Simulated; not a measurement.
# Cs4C: a trial structure relaxed

Aim: relax a trial structure of Cs4C and see where it ends.

Method: DFT PBE, scalar-relativistic, plane waves, PAW.

## Step 1: The system as given

It takes space group Pm-3m (No. 221, cubic). The conventional cell has a = 6.491 Å, b = 6.491 Å, c = 6.491 Å, α = 90.00°, β = 90.00°, γ = 90.00°. Cs (site symmetry 4/mmm) is surrounded by 2 C at 3.25 Å. C (site symmetry m-3m) is surrounded by 6 Cs at 3.25 Å.

Coordinates:

```cif
data_structure
_symmetry_space_group_name_H-M 'Pm-3m'
_symmetry_Int_Tables_number 221
_cell_length_a 6.4915
_cell_length_b 6.4915
_cell_length_c 6.4915
_cell_angle_alpha 90.000
_cell_angle_beta 90.000
_cell_angle_gamma 90.000
_cell_volume 273.55
loop_
_atom_site_label
_atom_site_type_symbol
_atom_site_symmetry_multiplicity
_atom_site_Wyckoff_symbol
_atom_site_fract_x
_atom_site_fract_y
_atom_site_fract_z
_atom_site_occupancy
Cs1 Cs 3 d 0.50000 0.00000 0.00000 1
Cs2 Cs 1 b 0.50000 0.50000 0.50000 1
C1 C 1 a 0.00000 0.00000 0.00000 1
```

A structure generator made this guess: random cell by space group and Wyckoff sites (Pm-3m, No. 221). The dimensions are guesses.

## Step 2: Probe: one point on a coarse mesh

File input.yaml:

```yaml
crystal:
  lattice:
    - [6.49149629, 0.0, 0.0]
    - [0.0, 6.49149629, 0.0]
    - [0.0, 0.0, 6.49149629]
  atoms:
    - { symbol: Cs, position: [0.5, 0.0, 0.0] }
    - { symbol: Cs, position: [0.0, 0.5, 0.0] }
    - { symbol: Cs, position: [0.0, 0.0, 0.5] }
    - { symbol: Cs, position: [0.5, 0.5, 0.5] }
    - { symbol: C, position: [0.0, 0.0, 0.0] }
basis:
  ecutwfc: 420
kpoints:
  mp_grid: { grid: [4, 4, 4] }
hamiltonian:
  xc: pbe
scf:
  occupations: { method: gaussian, width: 0.1 }
  lower_state_search: "off"
output:
  forces: true
  stress: true
  eigenvalues: true
```

Command:

```sh
$ dft run input.yaml --threads 1 --pin off --max-ram 2048MiB --backend cpu --events-out ev --progress --plain --runs-dir out
```

The program printed (excerpt; [...] marks lines left out):

```text
Warning: RAYON_NUM_THREADS=1 ignored (pool sized by the plan → 1); use --threads N
[...]
Pseudopotentials: kind: paw
Pseudopotential: Cs, paw, valence charge 9, recommended cutoff 420 eV (normal), Cs.paw
Pseudopotential: C, paw, valence charge 4, recommended cutoff 420 eV (normal), C.paw
Functional definition: PBE
[...]
Crystal: 5 atoms, lattice volume = 273.549 Å³
Basis set: ecut = 420 eV, 5377 PW (Γ), exchange–correlation on 90×90×90 points (8 copies of the dense FFT grid, shifted against one another)
Bands: 25, of which v1, the nominal top of the filled ones, is band 20 counted from 1 (19 counted from 0)
Symmetry: 48 space group operations
Space group: Pm-3m (ITA 221), of the structure as read, at distance tolerance 6.5e-5 Å
k-points: 10 of 64
[...]
SCF iter   1: F=—  HF=-22928.817031 eV  |F-HF|=—  |Δ(HF+E_count)|=         —  Δρ=8.37e-3  dr2=6.58e-1  ethr=1.77e-3  ⟨swp⟩=8.4  Hψ=1280  notcnv=0
[...]
SCF iter   8: F=-22928.779338 eV  HF=-22928.779338 eV  |F-HF|=9.13e-9  |Δ(HF+E_count)|=   2.96e-8  Δρ=1.20e-6  dr2=1.78e-8  ethr=2.50e-10  ⟨swp⟩=6.6  Hψ=1010  notcnv=0
[...]
SCF converged after 8 iterations
Free energy (F): -22928.779338 eV
[...]
E sigma→0 (E₀):  -22928.761422 eV
Entropy (-TS):   -0.035833 eV (-7.167 meV/atom)
Fermi energy:    5.012477 eV
[...]
--- Forces (eV/Å), atoms counted from 1 ---
  atom   1  Cs     0.00000000    -0.00000000     0.00000000
  atom   2  Cs     0.00000000     0.00000000     0.00000000
  atom   3  Cs     0.00000000     0.00000000     0.00000000
  atom   4  Cs     0.00000000     0.00000000     0.00000000
  atom   5  C     -0.00000000     0.00000000     0.00000000
[...]
--- Stress (GPa, compression-positive) ---
        0.946717      -0.000000       0.000000
        0.000000       0.946717       0.000000
        0.000000       0.000000       0.946717
  P = ⅓ Tr σ = 0.9467 GPa (9.467 kbar)
--- Band table (eV; the first three rows and the last of 10) ---
  k-point 0: bands = ["-19.1216", "-17.8998", "-17.8357", "-17.8357", "-6.0086", "-6.0086", "-6.0086", "-4.9690", "-4.9690", "-4.9690", "-4.8130", "-4.8130", "-4.8130", "-4.4336", "-4.4336", "-4.4336", "-3.0702", "3.4353", "4.8859", "4.8859", "5.4511", "5.4511", "5.4511", "5.9902", "5.9902"]
[...]
```

It took 3.6 s on 1 thread of Arm Neoverse V2, shared host; peak memory 0.43 GiB.

From the probe: pressure 0.9 GPa, largest force 0.00 eV/Å, gap on this mesh none (metal). A cheap, loose relaxation comes first.

## Step 3: Coarse relaxation

input.yaml, as its differences from that of step 2:

```diff
@@ -24 +24,6 @@
   eigenvalues: true
+relax:
+  adjacent_minimum: "off"
+  f_tol: 0.04
+  max_steps: 70
+  cell: { stress_tol: 0.4 }
```

Command:

```sh
$ dft run input.yaml --threads 1 --pin off --max-ram 2048MiB --backend cpu --events-out ev --progress --plain --runs-dir out
```

The program printed (excerpt; [...] marks lines left out):

```text
Warning: RAYON_NUM_THREADS=1 ignored (pool sized by the plan → 1); use --threads N
[...]
[... 4 set-up lines as earlier in the session ...]
[...]
Crystal: 5 atoms, lattice volume = 273.549 Å³
Basis set: ecut = 420 eV, 5377 PW (Γ), exchange–correlation on 90×90×90 points (8 copies of the dense FFT grid, shifted against one another)
Bands: 25, of which v1, the nominal top of the filled ones, is band 20 counted from 1 (19 counted from 0)
[... 2 set-up lines as earlier in the session ...]
k-points: 10 of 64
[...]
SCF iter   1: F=—  HF=-22928.817031 eV  |F-HF|=—  |Δ(HF+E_count)|=         —  Δρ=8.37e-3  dr2=6.58e-1  ethr=1.77e-3  ⟨swp⟩=8.4  Hψ=1280  notcnv=0
[...]
       -0.000000       0.126682      -0.000000
        0.000000      -0.000000       0.126682
  P = ⅓ Tr σ = 0.1267 GPa (1.267 kbar)
--- Band table (eV; the first three rows and the last of 10) ---
[... band rows left out ...]
[...]
--- Relaxed structure (3 steps of the walk, 3 accepted, 1 SCFs on fresh bases) ---
  F+E_penalty+E_count = -22928.89808083 eV   max|allowed force component| = 3.208e-30 eV/Å   (the final SCF, on the basis selected at the relaxed cell)
  cell:  # Å, volume = 312.1082 Å³
    - [6.78320714044953, -2.246918268451775e-33, 3.8518598887744713e-34]
    - [1.6049416203226963e-33, 6.78320714044953, 2.5679065925163143e-34]
    - [2.5679065925163143e-34, 2.5679065925163143e-34, 6.78320714044953]
  atoms:
    - { symbol: Cs, position: [0.5, 5.439226038190537e-35, 9.889501888402523e-37] }
    - { symbol: Cs, position: [2.1756904152320162e-35, 0.5, 1.0878452076235413e-35] }
    - { symbol: Cs, position: [-4.7469609059338007e-35, -3.4613256606565725e-35, 0.5] }
    - { symbol: Cs, position: [0.5, 0.5, 0.5] }
    - { symbol: C, position: [6.131491170323197e-35, 1.167046301022294e-46, -1.3845302642684216e-35] }
```

Wall time 18 s (1 thread of Arm Neoverse V2, shared host); peak memory 0.47 GiB.

The steps of the relaxation:

| step | energy from step 1 (eV/cell) | largest force component (eV/Å) | pressure (GPa) | volume (Å³) |
| --- | --- | --- | --- | --- |
| 1 | 0.0000 | 0.0000 | 0.95 | 273.55 |
| 2 | -0.0552 | 0.0000 | 0.64 | 285.04 |
| 3 | -0.1117 | 0.0000 | 0.10 | 312.11 |
| 4 | -0.1187 | 0.0000 | 0.13 | 312.11 |

Step 1 is the start. Step 4 repeats the geometry before it on a plane-wave basis chosen anew for that cell, so its energy need not be comparable with the rows above.

|  | before | after | change |
| --- | --- | --- | --- |
| a (Å) | 6.491 | 6.783 | +4.5 % |
| b (Å) | 6.491 | 6.783 | +4.5 % |
| c (Å) | 6.491 | 6.783 | +4.5 % |
| volume (Å³/atom) | 54.71 | 62.42 | +14.1 % |
| shortest distance (Å) | 3.246 | 3.392 | +4.5 % |
| space group (0.01 Å) | Pm-3m | Pm-3m | same |

Forces and stress were held to the start's 48 operations: a distortion of lower symmetry was not tested.

(Continued in part 2 of 2.)
